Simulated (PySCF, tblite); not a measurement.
# C8H7FO: Lewis adducts, NMR shifts

Aim: compute the Lewis adducts, NMR shifts of C8H7FO (`CC(=O)c1ccc(F)cc1`).

Programs: tblite 0.8.0 and PySCF 2.14.0, with routines of our own; each step states its level. All values are computed. Atoms count from 0.

### 1 The system as given

17 atoms, charge 0, multiplicity 1; geometry from: start built from the parent or by distance geometry.

### 2 Relaxing the molecule with GFN2-xTB

Job settings and geometry (Å):

```
{"job": {"kind": "relax", "xc": "GFN2-xTB", "basis": "xTB"}, "charge": 0, "multiplicity": 1}
C     -2.662800    -0.649900    -0.216200
C     -1.722900     0.391400     0.238600
O     -2.121200     1.429500     0.803800
C     -0.267400     0.250700     0.113700
C      0.331700    -0.873000    -0.425000
C      1.709800    -0.960000    -0.541700
C      2.544200     0.054100    -0.075900
F      3.908700    -0.045400    -0.161900
C      1.941100     1.151500     0.507400
C      0.547200     1.258400     0.616800
H     -2.230400    -1.247800    -1.031500
H     -3.543800    -0.042400    -0.625200
H     -3.092400    -1.270300     0.633400
H     -0.236200    -1.692600    -0.830700
H      2.143900    -1.824900    -0.986700
H      2.591900     1.933500     0.887900
H      0.144400     2.161300     1.073400
```

Launch:

```console
$ OMP_NUM_THREADS=1 python redox_run.py task.json out
```

One launch serves the whole session: the jobs run in the order shown.

The program printed:

```text
step      E/eV     max force
  0    -801.70914    3.155
  1    -801.86066    3.049
  2    -801.95647    0.764
  3    -801.99228    0.550
  4    -802.01593    0.438
  5    -802.02184    0.185
  6    -802.02556    0.174
  7    -802.02872    0.176
  8    -802.03190    0.158
  9    -802.03412    0.102
 10    -802.03575    0.092
 11    -802.03692    0.091
 12    -802.03767    0.068
 13    -802.03809    0.055
 14    -802.03844    0.048
 15    -802.03892    0.073
 16    -802.03954    0.076
 17    -802.04015    0.087
 18    -802.04075    0.090
 19    -802.04150    0.086
 20    -802.04254    0.094
 21    -802.04396    0.115
 22    -802.04571    0.132
 23    -802.04777    0.134
 24    -802.05039    0.174
 25    -802.05376    0.192
 26    -802.05789    0.179
 27    -802.06266    0.222
 28    -802.06789    0.205
 29    -802.06953    0.349
 30    -802.06261    0.586
 31    -802.07706    0.153
 32    -802.07915    0.124
 33    -802.08230    0.244
 34    -802.08424    0.106
 35    -802.08556    0.080
 36    -802.08784    0.075
 37    -802.08865    0.078
 38    -802.08934    0.085
 39    -802.09000    0.066
 40    -802.09045    0.044
 41    -802.09076    0.053
 42    -802.09114    0.057
 43    -802.09161    0.069
 44    -802.09213    0.055
 45    -802.09264    0.069
 46    -802.09317    0.072
 47    -802.09376    0.070
 48    -802.09446    0.070
 49    -802.09507    0.051
 50    -802.09552    0.049
 51    -802.09577    0.030
 52    -802.09590    0.019
 53    -802.09595    0.016
 54    -802.09599    0.016
 55    -802.09603    0.017
 56    -802.09608    0.017
 57    -802.09612    0.012
 58    -802.09615    0.012
 59    -802.09618    0.014
 60    -802.09620    0.010
 61    -802.09622    0.010
```

Along the way: (not every step is listed)

```
step  energy from step 0 (eV)  largest force (eV/Å)
   0                   0.0000                3.1554
   1                  -0.1515                3.0491
   2                  -0.2473                0.7640
   3                  -0.2831                0.5498
   4                  -0.3068                0.4376
   5                  -0.3127                0.1852
   6                  -0.3164                0.1740
   7                  -0.3196                0.1762
   8                  -0.3228                0.1582
  12                  -0.3285                0.0679
  16                  -0.3304                0.0757
  20                  -0.3334                0.0942
  24                  -0.3412                0.1737
  28                  -0.3587                0.2051
  32                  -0.3700                0.1242
  36                  -0.3787                0.0745
  40                  -0.3813                0.0444
  44                  -0.3830                0.0555
  48                  -0.3853                0.0699
  52                  -0.3868                0.0187
  56                  -0.3869                0.0175
  57                  -0.3870                0.0124
  58                  -0.3870                0.0119
  59                  -0.3870                0.0141
  60                  -0.3871                0.0104
  61                  -0.3871                0.0098
```

Distances of close pairs at the start and the end, largest changes first:

```
  bond  before (Å)  after (Å)  change (Å)
C0–H11       1.146      1.087      -0.059
C0–H12       1.136      1.088      -0.048
 C1–O2       1.247      1.210      -0.037
 C0–C1       1.475      1.508      +0.033
 C6–F7       1.371      1.346      -0.025
 C8–C9       1.402      1.379      -0.023
 C1–C3       1.468      1.488      +0.021
C5–H14       1.065      1.079      +0.014
```

The next job starts from the end point, and lists it.

### 3 Harmonic vibrations with GFN2-xTB

Job settings and geometry (Å):

```
{"job": {"kind": "ir", "xc": "GFN2-xTB", "basis": "xTB"}, "charge": 0, "multiplicity": 1}
C     -2.632258    -0.596938    -0.279864
C     -1.729218     0.483969     0.258418
O     -2.173810     1.492382     0.758234
C     -0.261700     0.264982     0.143882
C      0.304859    -0.898813    -0.374800
C      1.677784    -1.029275    -0.461152
C      2.480363     0.012109    -0.026748
F      3.816769    -0.116027    -0.119831
C      1.948837     1.178285     0.497011
C      0.576648     1.293452     0.579290
H     -2.428549    -0.766574    -1.334729
H     -3.667068    -0.287540    -0.157054
H     -2.469629    -1.525828     0.262627
H     -0.316324    -1.712154    -0.714408
H      2.133427    -1.922462    -0.859113
H      2.604518     1.967963     0.828187
H      0.121354     2.186529     0.980230
```

The program printed:

```text
mode    cm-1     km/mol
  1      26.6      3.67
  2      97.2      4.15
  3     189.1      5.00
  4     192.3      1.51
  5     278.4      0.99
  6     327.7      1.44
  7     369.2      5.79
  8     372.1      0.13
  9     444.9      1.30
 10     462.3      0.21
 11     554.5     30.90
 12     571.1      5.15
 13     605.6      0.18
 14     678.9      5.68
 15     685.9      0.42
 16     817.2     49.24
 17     840.9     29.58
 18     867.7      1.00
 19     913.3      0.17
 20     927.9      0.19
 21     982.4     33.99
 22     988.4     17.04
 23    1007.6     13.70
 24    1091.0     30.03
 25    1122.8      0.62
 26    1166.9     45.18
 27    1217.6     11.67
 28    1254.7     10.48
 29    1259.7    399.06
 30    1331.1      3.36
 31    1363.7     32.84
 32    1407.4      2.45
 33    1457.2     18.48
 34    1464.2     11.33
 35    1475.4     11.12
 36    1580.3     10.55
 37    1590.3    135.77
 38    1729.7    296.87
 39    3027.7      9.57
 40    3031.6      6.72
 41    3056.7     12.01
 42    3098.0      0.48
 43    3102.3      4.91
 44    3111.3     12.91
 45    3112.4     12.82
ZPE 330.486  H(298)-E 356.542  G(298)-E 241.527 kJ/mol  S 385.76 J/(mol K)
```

The strongest bands and the atoms that carry them (share of the mass-weighted mode):

```
cm⁻¹  km/mol                                   atoms
 554    30.9               O2 30 %, C0 14 %, C4 11 %
 817    49.2            H14 22 %, H13 19 %, H15 16 %
 982    34.0              H12 23 %, C0 23 %, C1 15 %
1167    45.2  H14 35 %, H15 19 %, H13 17 %, H16 12 %
1260   399.1               C3 24 %, C1 21 %, C6 20 %
1364    32.8   H10 28 %, H12 28 %, H11 22 %, C0 20 %
1590   135.8      C8 24 %, C4 21 %, C9 19 %, C5 18 %
1730   296.9                        C1 61 %, O2 37 %
```

### 4 Relaxing the molecule at PBE0-D3(BJ)/ma-def2-SVP

The job, as its differences from that of step 3:

```diff
@@ -1,2 +1,2 @@
-{"job": {"kind": "ir", "xc": "GFN2-xTB", "basis": "xTB"}, "charge": 0, "multiplicity": 1}
+{"job": {"xc": "PBE0", "basis": "ma-def2-SVP", "d3": "d3bj", "grid": 1, "kind": "geom"}, "charge": 0, "multiplicity": 1}
 C     -2.632258    -0.596938    -0.279864
```

The program printed:

```text
step   0  E = -483.26939076  max force = 0.012359
step   1  E = -483.27079485  max force = 0.002436
step   2  E = -483.27081191  max force = 0.000162
step   3  E = -483.27081379  max force = 0.000473
step   4  E = -483.27080862  max force = 0.000587
step   5  E = -483.27081280  max force = 0.000159
optimisation converged
```

It took 1.8 min on 1 thread of Arm Neoverse V2, shared host; peak memory 1.2 GiB.

Along the way:

```
step  energy from step 0 (eV)  largest force component (eV/Å)
   0                   0.0000                          0.6355
   1                  -0.0382                          0.1253
   2                  -0.0387                          0.0083
   3                  -0.0387                          0.0243
   4                  -0.0386                          0.0302
   5                  -0.0387                          0.0082
```

Distances of close pairs at the start and the end, largest changes first:

```
  bond  before (Å)  after (Å)  change (Å)
C0–H10       1.088      1.101      +0.013
C0–H12       1.088      1.101      +0.013
C4–H13       1.078      1.091      +0.013
C8–H15       1.079      1.091      +0.013
C9–H16       1.080      1.092      +0.012
C5–H14       1.079      1.091      +0.012
 C6–F7       1.346      1.334      -0.012
 C4–C5       1.382      1.392      +0.010
```

The next job starts from the end point, and lists it.

```
                         at the end point                value
  point group (found at 0.08 Å tolerance)                   Cs
rotational constants (GHz, main isotopes)  3.682, 0.774, 0.642
                        dipole moment (D)                 2.54
```

### 5 Single point (C8H7FO): wB97X-D3(BJ)/ma-def2-SVP

Geometry: PBE0-D3(BJ)/ma-def2-SVP.

Job settings and geometry (Å):

```
{"job": {"kind": "sp", "xc": "wB97X", "basis": "ma-def2-SVP", "d3": "d3bj", "grid": 2}, "charge": 0, "multiplicity": 1}
C     -2.656853    -0.627101    -0.136482
C     -1.728868     0.476243     0.305935
O     -2.164126     1.500822     0.788952
C     -0.255593     0.282580     0.138874
C      0.297796    -0.877208    -0.419472
C      1.675792    -1.015067    -0.558019
C      2.493679     0.023576    -0.129658
F      3.814968    -0.102928    -0.258538
C      1.978431     1.189233     0.430193
C      0.601369     1.309656     0.560045
H     -2.526803    -0.845682    -1.207501
H     -3.691955    -0.317489     0.048559
H     -2.450191    -1.556419     0.416675
H     -0.346349    -1.691791    -0.755013
H      2.123228    -1.910967    -0.991044
H      2.658308     1.979208     0.753634
H      0.154748     2.207049     0.993606
```

The program printed:

```text
coarse grid: 15200 points
cycle   1  E = -483.7075082082  dE =  2.188e+00  |g| = 9.054e-01  |ddm| = 8.954e+00
cycle   2  E = -483.5995912930  dE =  1.079e-01  |g| = 1.262e+00  |ddm| = 9.267e+00
cycle   3  E = -483.8902647441  dE = -2.907e-01  |g| = 9.567e-02  |ddm| = 6.841e+00
cycle   4  E = -483.8919634051  dE = -1.699e-03  |g| = 6.068e-02  |ddm| = 5.241e-01
cycle   5  E = -483.8927890422  dE = -8.256e-04  |g| = 1.318e-02  |ddm| = 2.950e-01
cycle   6  E = -483.8928457691  dE = -5.673e-05  |g| = 4.907e-03  |ddm| = 9.692e-02
cycle   7  E = -483.8928556910  dE = -9.922e-06  |g| = 1.631e-03  |ddm| = 3.513e-02
final grid: 150080 points
cycle   8  E = -483.9641432423  dE = -2.484e-05  |g| = 6.463e-03  |ddm| = 2.065e-01
cycle   9  E = -483.9641385894  dE =  4.653e-06  |g| = 8.541e-03  |ddm| = 4.302e-02
cycle  10  E = -483.9641516178  dE = -1.303e-05  |g| = 5.496e-04  |ddm| = 2.592e-02
cycle  11  E = -483.9641516963  dE = -7.849e-08  |g| = 2.462e-04  |ddm| = 2.989e-03
cycle  12  E = -483.9641517215  dE = -2.528e-08  |g| = 8.114e-05  |ddm| = 1.860e-03
cycle  13  E = -483.9641517250  dE = -3.438e-09  |g| = 3.350e-05  |ddm| = 5.511e-04
converged SCF energy = -483.9641517250
```

It took 21 s on 1 thread of Arm Neoverse V2, shared host; peak memory 1 GiB.

Orbitals, density, ELF and potential are computed afterwards from the orbital file.

Frontier orbitals at wB97X/ma-def2-SVP, with the share of their density that lies nearest to each atom:

```
orbital  energy (eV)                                   lies on
   HOMO        -9.81                 C3 27 %; C6 22 %; C5 11 %
   LUMO         0.21  C1 21 %; O2 16 %; C3, C6 about 14 % each
```

ELF in a plane through or near 15 of the atoms.

Values, 10 rows by 14 columns:
```
0.00 0.00 0.00 0.00 0.00 0.00 0.00 0.00 0.00 0.00 0.00 0.00 0.00 0.00
0.00 0.00 0.00 0.00 0.00 0.00 0.01 0.00 0.00 0.01 0.00 0.00 0.00 0.00
0.00 0.00 0.00 0.72 0.45 0.08 0.99 0.25 0.69 0.75 0.45 0.00 0.00 0.00
0.00 0.00 0.04 0.99 0.99 0.53 0.69 0.18 0.65 0.53 0.66 0.00 0.00 0.00
0.00 0.00 0.02 0.06 0.47 0.69 0.59 0.41 0.63 0.50 0.31 0.99 0.38 0.00
0.00 0.04 0.71 0.77 0.41 0.28 0.32 0.75 0.26 0.61 0.29 0.98 0.50 0.00
0.00 0.01 0.49 0.75 0.30 0.77 0.89 0.93 0.67 0.30 0.38 0.04 0.00 0.00
0.00 0.00 0.01 0.01 0.88 1.00 0.12 0.95 0.95 0.01 0.02 0.00 0.00 0.00
0.00 0.00 0.00 0.00 0.59 0.92 0.02 0.01 0.01 0.00 0.00 0.00 0.00 0.00
0.00 0.00 0.00 0.00 0.00 0.00 0.00 0.00 0.00 0.00 0.00 0.00 0.00 0.00
```
The map spans 12.7 Å across and 10.0 Å up, centred on the molecule. Atoms in the plane (x, y in Å): C0 (2.7, -0.3), C1 (1.6, 0.8), O2 (1.9, 2.0), C3 (0.2, 0.3), C4 (-0.2, -1.0), C5 (-1.5, -1.4), C6 (-2.5, -0.4), F7 (-3.8, -0.7), C8 (-2.1, 1.0), C9 (-0.8, 1.3), H11 (3.7, 0.2), H13 (0.6, -1.8), H14 (-1.8, -2.4), H15 (-2.9, 1.8), H16 (-0.5, 2.4).

log10 of the density (e/Å³) in the same plane.

Ten even steps from ' ' (-4.0) to '@' (1.9):
```
                                                        
                                                        
                    ....::::......::::....              
            ..::::::::--====------====--::::            
        ..::--==----==++++++====++****++==--..          
        ..--==++++==++******++++**####**++--::..        
      ..::--++##********##**++++**%%%%##++==::....      
      ..::--++**########@@##**++**####**++==--::....    
    ..::--==++**##%%##**##########@@##**++++++==--..    
    ::--++++++**####**++**##@@##****########**==--::    
    --==**######%%##**++**####**++**##%%##****==--::    
    --==**%%%%########**##%%##**++++**##****==--::..    
    ::==++****++****@@########**++==++++++==--::..      
    ..--==++++==++**##******####++========--::....      
      ..::------++**##**++==++++==--::::::::..          
          ..::--==++++++==--====--::::......            
            ..::--====--::::::::....                    
              ....::::....                              
                                                        
                                                        
```
The map spans 12.7 Å across and 10.0 Å up, centred on the molecule. Atoms in the plane (x, y in Å): C0 (2.7, -0.3), C1 (1.6, 0.8), O2 (1.9, 2.0), C3 (0.2, 0.3), C4 (-0.2, -1.0), C5 (-1.5, -1.4), C6 (-2.5, -0.4), F7 (-3.8, -0.7), C8 (-2.1, 1.0), C9 (-0.8, 1.3), H11 (3.7, 0.2), H13 (0.6, -1.8), H14 (-1.8, -2.4), H15 (-2.9, 1.8), H16 (-0.5, 2.4).

On the surface of density 0.002 e/bohr³ the electrostatic potential runs from -1.68 V near O2 to 1.33 V near H13.

### 6 Geometry optimisation with GFN2-xTB

This step treats C₈H₈FO−, `C[C@@H]([O-])c1ccc(F)cc1`.

Job settings and geometry (Å):

```
{"job": {"kind": "relax", "xc": "GFN2-xTB", "basis": "xTB"}, "charge": -1, "multiplicity": 1}
C     -2.640600    -0.633200    -0.141800
C     -1.739600     0.484900     0.282900
O     -2.146700     1.493200     0.792100
C     -0.258100     0.297200     0.118300
C      0.294600    -0.881000    -0.408100
C      1.664800    -1.016800    -0.566800
C      2.494100     0.029400    -0.140700
F      3.826400    -0.093900    -0.253500
C      1.987400     1.182400     0.429000
C      0.592000     1.307000     0.565300
H     -2.533700    -0.849600    -1.214400
H     -3.700400    -0.324200     0.048400
H     -2.461400    -1.554100     0.433300
H     -0.338900    -1.693700    -0.763900
H      2.115800    -1.894000    -0.990500
H      2.651900     1.981100     0.774600
H      0.155900     2.213200     0.996600
H     -1.832200     1.025500    -0.641600
```

The program printed:

```text
step      E/eV     max force
  0    -818.45836   12.767
  1    -819.63137    5.398
  2    -820.04662    3.434
  3    -820.57523    1.598
  4    -820.66507    0.947
  5    -820.73750    0.677
  6    -820.76862    0.581
  7    -820.79219    0.444
  8    -820.80828    0.382
  9    -820.82441    0.303
 10    -820.83819    0.243
 11    -820.84653    0.208
 12    -820.85180    0.167
 13    -820.85681    0.168
 14    -820.86057    0.175
 15    -820.86327    0.159
 16    -820.86569    0.143
 17    -820.86805    0.142
 18    -820.87042    0.140
 19    -820.87277    0.119
 20    -820.87521    0.106
 21    -820.87786    0.144
 22    -820.88040    0.144
 23    -820.88254    0.111
 24    -820.88448    0.109
 25    -820.88626    0.095
 26    -820.88778    0.095
 27    -820.88896    0.078
 28    -820.88995    0.091
 29    -820.89112    0.096
 30    -820.89276    0.129
 31    -820.89455    0.114
 32    -820.89597    0.103
 33    -820.89710    0.103
 34    -820.89827    0.098
 35    -820.89951    0.113
 36    -820.90054    0.081
 37    -820.90114    0.057
 38    -820.90146    0.047
 39    -820.90172    0.045
 40    -820.90195    0.040
 41    -820.90212    0.031
 42    -820.90225    0.033
 43    -820.90240    0.039
 44    -820.90257    0.048
 45    -820.90277    0.043
 46    -820.90301    0.043
 47    -820.90333    0.048
 48    -820.90379    0.058
 49    -820.90442    0.077
 50    -820.90526    0.078
 51    -820.90629    0.096
 52    -820.90750    0.114
 53    -820.90885    0.100
 54    -820.91020    0.099
 55    -820.91155    0.095
 56    -820.91293    0.136
 57    -820.91450    0.159
 58    -820.91662    0.155
 59    -820.91932    0.128
 60    -820.92149    0.145
 61    -820.92170    0.208
 62    -820.92491    0.098
 63    -820.92599    0.068
 64    -820.92728    0.058
 65    -820.92894    0.127
 66    -820.93036    0.087
 67    -820.93244    0.101
 68    -820.93499    0.098
 69    -820.93602    0.221
 70    -820.93708    0.067
 71    -820.93774    0.053
 72    -820.93873    0.063
 73    -820.93956    0.067
 74    -820.94062    0.086
 75    -820.94190    0.101
 76    -820.94346    0.104
 77    -820.94577    0.108
 78    -820.94829    0.130
 79    -820.95067    0.090
 80    -820.95250    0.100
 81    -820.95366    0.139
 82    -820.95514    0.104
 83    -820.95709    0.144
 84    -820.95906    0.172
 85    -820.96042    0.170
 86    -820.96202    0.094
 87    -820.96357    0.079
 88    -820.96497    0.108
 89    -820.96644    0.094
 90    -820.96727    0.109
 91    -820.96814    0.059
 92    -820.96897    0.083
 93    -820.97013    0.090
 94    -820.97120    0.090
 95    -820.97248    0.085
 96    -820.97401    0.105
 97    -820.97476    0.151
 98    -820.97695    0.116
 99    -820.97834    0.133
100    -820.98021    0.076
101    -820.98109    0.064
102    -820.98208    0.058
103    -820.98276    0.055
104    -820.98335    0.070
105    -820.98393    0.054
106    -820.98449    0.063
107    -820.98479    0.050
108    -820.98507    0.060
109    -820.98548    0.044
110    -820.98591    0.039
111    -820.98622    0.039
112    -820.98649    0.043
113    -820.98673    0.037
114    -820.98694    0.029
115    -820.98707    0.022
116    -820.98714    0.016
117    -820.98719    0.016
118    -820.98724    0.016
119    -820.98729    0.013
120    -820.98734    0.014
121    -820.98738    0.014
122    -820.98741    0.014
123    -820.98745    0.014
124    -820.98748    0.011
125    -820.98750    0.013
126    -820.98752    0.011
127    -820.98754    0.010
128    -820.98756    0.009
```

Relaxation path: (not every step is listed)

```
step  energy from step 0 (eV)  largest force (eV/Å)
   0                   0.0000               12.7667
   1                  -1.1730                5.3982
   2                  -1.5883                3.4339
   3                  -2.1169                1.5978
   4                  -2.2067                0.9469
   5                  -2.2791                0.6771
   6                  -2.3103                0.5807
   7                  -2.3338                0.4444
   8                  -2.3499                0.3817
  19                  -2.4144                0.1186
  30                  -2.4344                0.1294
  41                  -2.4438                0.0307
  52                  -2.4491                0.1136
  63                  -2.4676                0.0678
  74                  -2.4823                0.0862
  85                  -2.5021                0.1696
  96                  -2.5157                0.1046
 107                  -2.5264                0.0503
 118                  -2.5289                0.0156
 123                  -2.5291                0.0142
 124                  -2.5291                0.0114
 125                  -2.5291                0.0128
 126                  -2.5292                0.0107
 127                  -2.5292                0.0105
 128                  -2.5292                0.0094
```

Close pairs (by a distance rule), those that changed most:

```
  bond  before (Å)  after (Å)  change (Å)
 C1–O2       1.201      1.298      +0.098
 C0–C1       1.497      1.587      +0.089
C1–H17       1.075      1.151      +0.076
 C1–C3       1.502      1.553      +0.051
 C6–F7       1.343      1.376      +0.033
C0–H11       1.120      1.088      -0.032
 C8–C9       1.408      1.382      -0.025
 C5–C6       1.401      1.382      -0.019
```

The final coordinates are the input of the step that follows.

(Continued in part 2 of 4.)
